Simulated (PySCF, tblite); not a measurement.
# C4H7NSeSi: geometry, infrared bands and NMR shifts

What infrared bands and NMR shifts should C4H7NSeSi (`C=C[Se][SiH2]CC#N`) show?

Programs: tblite 0.8.0 and PySCF 2.14.0, with density-fitted response routines of our own. Each step states its level of theory. These are calculated values for one molecule in the gas phase, unless marked as measured. Atoms are numbered from 0 throughout.

## Step 1: Starting geometry

14 atoms, charge 0, multiplicity 1; geometry from: force field or distance geometry start.

Bonds of the start (Å): C0–C1 1.32, C1–Se2 1.93, Se2–Si3 2.29, Si3–C4 1.86, C4–C5 1.48, C5–N6 1.16, C0–H7 1.08, C0–H8 1.09, C1–H9 1.09, Si3–H10 1.47, Si3–H11 1.46, C4–H12 1.11, C4–H13 1.10.

## Step 2: Optimising the geometry with GFN2-xTB

Job settings and geometry (Å):

```
{"job": {"kind": "relax", "xc": "GFN2-xTB", "basis": "xTB"}, "charge": 0, "multiplicity": 1}
C      2.790000     0.705600     0.311000
C      2.624300    -0.337400     1.096700
Se     1.067600    -1.457500     0.893500
Si    -0.555900    -0.141200    -0.042000
C     -2.285100    -0.765100     0.243900
C     -3.160300     0.409200     0.059900
N     -3.831300     1.347600    -0.065400
H      2.088600     1.000000    -0.456400
H      3.669300     1.336900     0.428800
H      3.374700    -0.559100     1.860200
H     -0.496000     1.139400     0.686400
H     -0.276000     0.012200    -1.464300
H     -2.595300    -1.491100    -0.540900
H     -2.415200    -1.199800     1.246600
```

Started as:

```console
$ OMP_NUM_THREADS=1 python probes_run.py task.json out
```

One launch serves the whole session: the jobs run in the order shown.

Output:

```text
step      E/eV     max force
  0    -541.29157    2.271
  1    -541.34064    4.811
  2    -541.41424    1.551
  3    -541.44754    0.538
  4    -541.46755    0.470
  5    -541.48995    0.719
  6    -541.49920    0.312
  7    -541.50545    0.250
  8    -541.51486    0.464
  9    -541.52364    0.476
 10    -541.52984    0.254
 11    -541.53375    0.179
 12    -541.53669    0.297
 13    -541.54019    0.299
 14    -541.54421    0.285
 15    -541.54775    0.227
 16    -541.55003    0.170
 17    -541.55139    0.134
 18    -541.55235    0.091
 19    -541.55338    0.094
 20    -541.55476    0.182
 21    -541.55642    0.202
 22    -541.55816    0.139
 23    -541.55999    0.127
 24    -541.56204    0.186
 25    -541.56406    0.229
 26    -541.56549    0.156
 27    -541.56630    0.078
 28    -541.56691    0.094
 29    -541.56762    0.131
 30    -541.56836    0.115
 31    -541.56901    0.069
 32    -541.56956    0.063
 33    -541.57011    0.109
 34    -541.57070    0.128
 35    -541.57123    0.091
 36    -541.57166    0.058
 37    -541.57213    0.071
 38    -541.57275    0.119
 39    -541.57353    0.138
 40    -541.57436    0.115
 41    -541.57523    0.087
 42    -541.57627    0.106
 43    -541.57753    0.141
 44    -541.57878    0.144
 45    -541.57965    0.098
 46    -541.58027    0.073
 47    -541.58096    0.131
 48    -541.58157    0.120
 49    -541.58225    0.119
 50    -541.58270    0.093
 51    -541.58298    0.038
 52    -541.58317    0.055
 53    -541.58345    0.092
 54    -541.58367    0.085
 55    -541.58388    0.049
 56    -541.58408    0.044
 57    -541.58429    0.053
 58    -541.58451    0.075
 59    -541.58476    0.073
 60    -541.58507    0.067
 61    -541.58540    0.060
 62    -541.58573    0.052
 63    -541.58604    0.057
 64    -541.58636    0.046
 65    -541.58666    0.048
 66    -541.58690    0.046
 67    -541.58710    0.048
 68    -541.58736    0.056
 69    -541.58779    0.076
 70    -541.58846    0.120
 71    -541.58920    0.101
 72    -541.58973    0.094
 73    -541.59030    0.073
 74    -541.59095    0.089
 75    -541.59205    0.104
 76    -541.59314    0.078
 77    -541.59391    0.097
 78    -541.59420    0.109
 79    -541.59487    0.093
 80    -541.59528    0.078
 81    -541.59579    0.190
 82    -541.59604    0.042
 83    -541.59632    0.048
 84    -541.59664    0.030
 85    -541.59674    0.029
 86    -541.59694    0.046
 87    -541.59708    0.037
 88    -541.59721    0.057
 89    -541.59730    0.018
 90    -541.59738    0.022
 91    -541.59745    0.039
 92    -541.59750    0.033
 93    -541.59755    0.021
 94    -541.59760    0.014
 95    -541.59766    0.018
 96    -541.59770    0.019
 97    -541.59772    0.013
 98    -541.59774    0.010
```

Relaxation path: (not every step is listed)

```csv
step,energy from step 0 (eV),largest force (eV/Å)
0,0.0000,2.2711
1,-0.0491,4.8112
2,-0.1227,1.5507
3,-0.1560,0.5380
4,-0.1760,0.4696
5,-0.1984,0.7189
6,-0.2076,0.3119
7,-0.2139,0.2504
8,-0.2233,0.4642
16,-0.2585,0.1699
24,-0.2705,0.1855
32,-0.2780,0.0633
40,-0.2828,0.1152
48,-0.2900,0.1199
56,-0.2925,0.0443
64,-0.2948,0.0464
72,-0.2982,0.0937
80,-0.3037,0.0776
88,-0.3056,0.0567
93,-0.3060,0.0214
94,-0.3060,0.0137
95,-0.3061,0.0185
96,-0.3061,0.0194
97,-0.3062,0.0134
98,-0.3062,0.0097
```

Distances of close pairs at the start and the end, largest changes first:

```
   bond  before (Å)  after (Å)  change (Å)
 Si3–C4       1.860      1.913      +0.053
  C4–C5       1.476      1.426      -0.051
 C1–Se2       1.929      1.896      -0.032
 C4–H12       1.113      1.092      -0.021
  C5–N6       1.160      1.144      -0.016
  C1–H9       1.093      1.081      -0.012
  C0–H8       1.089      1.077      -0.012
Si3–H10       1.474      1.464      -0.011
```

The end geometry stands in the next job.

## Step 3: Infrared spectrum with GFN2-xTB

Job settings and geometry (Å):

```
{"job": {"kind": "ir", "xc": "GFN2-xTB", "basis": "xTB"}, "charge": 0, "multiplicity": 1}
C      2.809744     0.685693     0.308610
C      2.573323    -0.468649     0.904520
Se     0.887220    -1.291080     1.181997
Si    -0.531471     0.171578     0.158340
C     -2.234909    -0.680732     0.339647
C     -3.249392     0.163282    -0.199405
N     -4.037581     0.865127    -0.640693
H      2.029132     1.305707    -0.097851
H      3.817113     1.054408     0.209525
H      3.371388    -1.074626     1.310954
H     -0.540823     1.464592     0.844455
H     -0.195318     0.316105    -1.259077
H     -2.243231    -1.633428    -0.193505
H     -2.455872    -0.878451     1.390343
```

Output:

```text
mode    cm-1     km/mol
  1      36.5      9.16
  2      48.6      3.34
  3      65.5      5.53
  4      98.5      1.26
  5     144.4      0.25
  6     147.3      5.14
  7     337.3      2.88
  8     373.0      1.66
  9     375.1     19.79
 10     438.3     36.59
 11     474.5      6.41
 12     529.4      1.00
 13     554.3      1.78
 14     560.2     10.93
 15     675.9    539.20
 16     724.3     14.13
 17     753.3     68.17
 18     764.6    209.18
 19     858.3     13.21
 20     978.4     25.58
 21     991.3     11.83
 22    1015.3     24.58
 23    1066.5      0.33
 24    1174.1    148.43
 25    1224.8     26.83
 26    1384.9      4.11
 27    1400.7      6.37
 28    1641.3     66.27
 29    2255.0    338.95
 30    2260.5    121.08
 31    2405.0    349.54
 32    2965.4      7.60
 33    2973.7     26.93
 34    3048.2      9.31
 35    3097.4      7.20
 36    3125.3     33.46
```

Which atoms move in the most intense modes:

| cm⁻¹ | km/mol | atoms |
| --- | --- | --- |
| 676 | 539.2 | H10 43 %, H11 42 %, Si3 13 % |
| 753 | 68.2 | C4 27 %, H12 27 %, H13 26 % |
| 765 | 209.2 | H10 47 %, H11 47 % |
| 1174 | 148.4 | C4 40 %, H13 27 %, H12 27 % |
| 1641 | 66.3 | C0 48 %, C1 43 % |
| 2255 | 338.9 | H11 54 %, H10 42 % |
| 2260 | 121.1 | H10 55 %, H11 43 % |
| 2405 | 349.5 | C5 60 %, N6 39 % |

## Step 4: NMR shieldings: PBE0/pcSseg-1

The job, as its differences from that of step 3:

```diff
@@ -1,2 +1,2 @@
-{"job": {"kind": "ir", "xc": "GFN2-xTB", "basis": "xTB"}, "charge": 0, "multiplicity": 1}
+{"job": {"kind": "nmr", "xc": "PBE0", "basis": "pcSseg-1"}, "charge": 0, "multiplicity": 1}
 C      2.809744     0.685693     0.308610
```

With the program's defaults for keys left out, this is: GIAO PBE0/pcSseg-1 NMR shielding, non-relativistic, gas phase.

Output:

```text
coarse grid: 56888 points
cycle   1  E = -2901.3917764311  dE = -2.305e-01  |g| = 8.112e-01  |ddm| = 3.694e+00
cycle   2  E = -2901.2511280074  dE =  1.406e-01  |g| = 1.007e+00  |ddm| = 1.274e+00
cycle   3  E = -2901.4247993456  dE = -1.737e-01  |g| = 4.293e-01  |ddm| = 1.060e+00
cycle   4  E = -2901.4629018570  dE = -3.810e-02  |g| = 7.223e-02  |ddm| = 2.849e-01
cycle   5  E = -2901.4638286052  dE = -9.267e-04  |g| = 2.396e-02  |ddm| = 8.337e-02
cycle   6  E = -2901.4639898435  dE = -1.612e-04  |g| = 6.968e-03  |ddm| = 3.220e-02
cycle   7  E = -2901.4640023045  dE = -1.246e-05  |g| = 2.227e-03  |ddm| = 7.927e-03
cycle   8  E = -2901.4640035150  dE = -1.211e-06  |g| = 7.285e-04  |ddm| = 2.295e-03
final grid: 118432 points
cycle   9  E = -2901.4640046654  dE =  1.800e-07  |g| = 1.161e-03  |ddm| = 1.847e-03
cycle  10  E = -2901.4640038876  dE =  7.779e-07  |g| = 2.145e-03  |ddm| = 2.504e-03
cycle  11  E = -2901.4640049836  dE = -1.096e-06  |g| = 3.370e-04  |ddm| = 1.638e-03
cycle  12  E = -2901.4640050085  dE = -2.489e-08  |g| = 3.925e-05  |ddm| = 2.563e-04
cycle  13  E = -2901.4640050089  dE = -3.774e-10  |g| = 5.561e-06  |ddm| = 3.429e-05
converged SCF energy = -2901.4640050089

GIAO shielding tensors (ppm)
atom      isotropic    diamagn.    paramagn.     s11        s22        s33       span
  0 C       61.627     256.462    -194.835    -49.467     77.418    156.931    206.398
  1 C       47.266     254.848    -207.582    -61.407     53.083    150.122    211.529
  2 Se    1853.169    3003.466   -1150.297   1389.654   1630.702   2539.153   1149.500
  3 Si     382.438     881.328    -498.890    356.743    375.259    415.313     58.569
  4 C      190.658     255.123     -64.465    181.979    182.973    207.022     25.043
  5 C       66.351     258.631    -192.280    -50.339    -44.903    294.294    344.633
  6 N      -31.216     338.796    -370.012   -206.386   -191.214    303.951    510.338
  7 H       26.272      33.591      -7.319     23.143     23.804     31.869      8.726
  8 H       25.889      27.375      -1.487     22.695     24.354     30.617      7.922
  9 H       25.215      28.755      -3.540     21.420     24.012     30.214      8.794
 10 H       26.525      30.530      -4.005     22.556     25.056     31.962      9.406
 11 H       26.538      30.950      -4.412     22.687     25.068     31.860      9.173
 12 H       29.855      29.156       0.699     23.777     29.850     35.937     12.160
 13 H       29.878      28.200       1.678     23.664     30.135     35.835     12.172
```

Run time: 26 s. Hardware: 1 thread of Arm Neoverse V2, shared host; peak memory 0.8 GiB.

Shifts follow as δ = σ(reference) − σ, with reference shieldings (ppm) from runs at the same level and on the same kind of geometry: 1H TMS 31.72, 13C TMS 186.9, 29Si TMS 349.2, 15N NH3 267.7, 77Se Me2Se 1758. The references are single molecules in the gas phase, so shifts against H2O, NH3, PH3, H3PO4 or CFCl3 are not on the usual liquid scales and can be off by tens of ppm. Atoms listed in one row are averaged.

```csv
atoms,environment,σ (ppm),δ (ppm)
C1,alkene CH,47.3,139.7
C0,terminal =CH2 carbon,61.6,125.3
C5,nitrile carbon,66.4,120.6
C4,"sp3 CH2 bonded to Si, α to a nitrile",190.7,-3.7
H9,hydrogen on an alkene CH,25.22,6.50
H8,hydrogen on a terminal =CH2 carbon,25.89,5.83
H7,hydrogen on a terminal =CH2 carbon,26.27,5.45
"H10, H11","hydrogen on a silicon bonded to C, Se",26.53,5.19
"H12, H13","hydrogen on an sp3 CH2 bonded to Si, α to a nitrile",29.87,1.85
Se2,"selenium bonded to C, Si",1853,-95
Si3,"silicon bonded to C, Se, 2 H",382.4,-33.3
N6,nitrile nitrogen,-31.2,298.9
```

The run also stored atomic charges by several schemes (e):

```
atoms  Mulliken    IAO  Hirshfeld  ESP fit
   C0     -0.16  -0.33      -0.11    -0.43
   C1     -0.24  -0.27      -0.07    -0.20
  Se2     -0.29  -0.04      -0.03    -0.18
  Si3      0.66   0.66       0.32     0.34
   C4     -0.52  -0.57      -0.13    -0.38
   C5      0.03   0.14       0.08     0.37
   N6     -0.24  -0.26      -0.23    -0.47
```

Mayer bond orders: C0–C1 1.92, C1–Se2 1.04, Se2–Si3 0.93, Si3–C4 0.85, C4–C5 1.05, C5–N6 3.04.

## Step 5: What came out

| quantity | value |
| --- | --- |
| strongest single infrared mode (GFN2-xTB) | 676 cm⁻¹, 539 km/mol |
| zero-point energy (GFN2-xTB) | 58.6 kcal/mol |
| 13C shifts against TMS (PBE0/pcSseg-1) | 139.7, 125.3, 120.6, -3.7 ppm |
| 1H shifts against TMS (PBE0/pcSseg-1, means over atoms taken as alike) | 6.50, 5.83, 5.45, 5.19, 1.85 ppm |
| 77Se shifts against Me2Se (PBE0/pcSseg-1) | -95 ppm |
| 29Si shifts against TMS (PBE0/pcSseg-1) | -33.3 ppm |
| 15N shifts against NH3 (PBE0/pcSseg-1) | 298.9 ppm |

Over 98 steps the energy fell by 0.306 eV; of the close pairs, Si3–C4 changed most, 1.860 to 1.913 Å. All 36 modes are real, so the xTB geometry is a minimum. The strongest single mode, at 676 cm⁻¹, moves mainly H10 and H11. GFN2-xTB is a fitted tight-binding method: band positions and strengths are rough. Its intensities can rank the bands wrongly. The most deshielded carbon is C1 (alkene CH), at 139.7 ppm: an sp2 carbon of a C=C bond. The most deshielded hydrogen is H9 (hydrogen on an alkene CH), at 6.50 ppm: olefinic region. At PBE0/pcSseg-1: Shielding is most anisotropic at Se2 (span 1149 ppm, paramagnetic term -1150 ppm). Spin-orbit coupling is left out, which matters for shieldings and couplings at and beside the heavy atoms.
